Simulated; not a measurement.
**SiCl2 (SMILES Cl[Si]Cl) at BHLYP/STO-3G**

What is the electronic atomisation energy of SiCl2 at BHLYP/STO-3G? 

The calculation is run with an electronic-structure code.

39 further runs of the same task are left out: 4 that didn't finish, 35 set aside as unsound or not needed.

**1. The structure to begin with**

SiCl2: 3 atoms, total charge 0, spin state singlet. SMILES: `Cl[Si]Cl`. The coordinates come from a GFN2-xTB relaxation.

Bond lengths: Si1–Cl2 2.052 Å, Si1–Cl3 2.052 Å. Angles: Cl2–Si1–Cl3 101.1°.

**2. A single-point energy at BHLYP/STO-3G**

Input file run.yaml:

```yaml
basis:
  gaussian: {orbitals: STO-3G}
crystal:
  periodic: [false, false, false]
  atoms:
    - {symbol: Si, position_ang: [0.005140, -0.006950, -0.869340]}
    - {symbol: Cl, position_ang: [1.581630, -0.018940, 0.444080]}
    - {symbol: Cl, position_ang: [-1.586770, 0.025890, 0.425270]}
hamiltonian: {xc: {name: BHLYP}}
accuracy: high
```

On the command line:

```bash
$ dft run run.yaml --threads 1 --pin off --max-ram 2610MiB --events-out events.jsonl --progress --plain --runs-dir runs
```

What it wrote:

```text
Warning: RAYON_NUM_THREADS=1 ignored (pool sized by the plan → 1); use --threads N
Functional definition: BHLYP
  name "BHLYP"
  parameter a = 0.5
  exchange = (1 - a)*b88_x + a*exact_x
  correlation = lyp_c
487 factors; integrals over basis functions are off by at most 1.5e-8 eV
mean field evaluation 1: about -32559.6093 eV, gradient 1.9e1 eV
mean field evaluation 2: about -32560.7836 eV, gradient 1.5e1 eV
mean field evaluation 4: about -32561.7450 eV, gradient 5.3e-2 eV
mean field evaluation 8: about -32561.7677 eV, gradient 1.6e-4 eV
mean field evaluation 16: about -32561.7677 eV, gradient 2.7e-8 eV
mean field -32561.76773080 eV, -1196.6228929481 hartree, gradient 2.7e-8 eV, S^2 0.000000; 0 other end points of the search recorded, 0 dependent functions left out
reference -32561.76774898 eV, -1196.6228936160 hartree; 24, 24 occupied and 3, 3 virtual orbitals, 487 factors
Total energy: -32561.76774898 eV, -1196.6228936160 hartree
```

It took 1.3 s on 1 thread of Arm Neoverse V1, shared host; peak memory 0.099 GiB.

**3. The Cl atom at the same level**

Input file in.yaml:

```yaml
crystal:
  periodic: [false, false, false]
  atoms:
    - {symbol: Cl, position_ang: [0.000000, 0.000000, 0.000000]}
basis:
  gaussian:
    orbitals: STO-3G
magnetization:
  spin_polarized: true
  initial_magnetization: 1
hamiltonian:
  xc: {name: BHLYP}
accuracy: high
```

Run the same way, it converges to -455.14939 Eh (log not shown).

**4. The Si atom**

Input file molecule.yaml:

```yaml
crystal:
  periodic: [false, false, false]
  atoms:
    - symbol: Si
      position_ang: [0.000000, 0.000000, 0.000000]
basis:
  gaussian:
    orbitals: STO-3G
magnetization:
  spin_polarized: true
  initial_magnetization: 2
hamiltonian:
  xc: {name: BHLYP}
accuracy: high
```

Run the same way, it converges to -285.95554 Eh (log not shown).

**5. Outcome**

At BHLYP/STO-3G:

| quantity | value |
| --- | --- |
| molecule: total energy | -1196.62289 Eh |
| Cl atom: total energy | -455.14939 Eh |
| Cl atom: ⟨S²⟩ | 0.750 |
| Si atom: total energy | -285.95554 Eh |
| Si atom: ⟨S²⟩ | 2.000 |
| electronic atomisation energy | 10.029 eV |

**Reading.** Taking the molecule apart into free atoms costs 10.03 eV (968 kJ/mol), before zero-point energy and without spin-orbit coupling. In a minimal basis such a difference can be off by several eV, whatever the method.
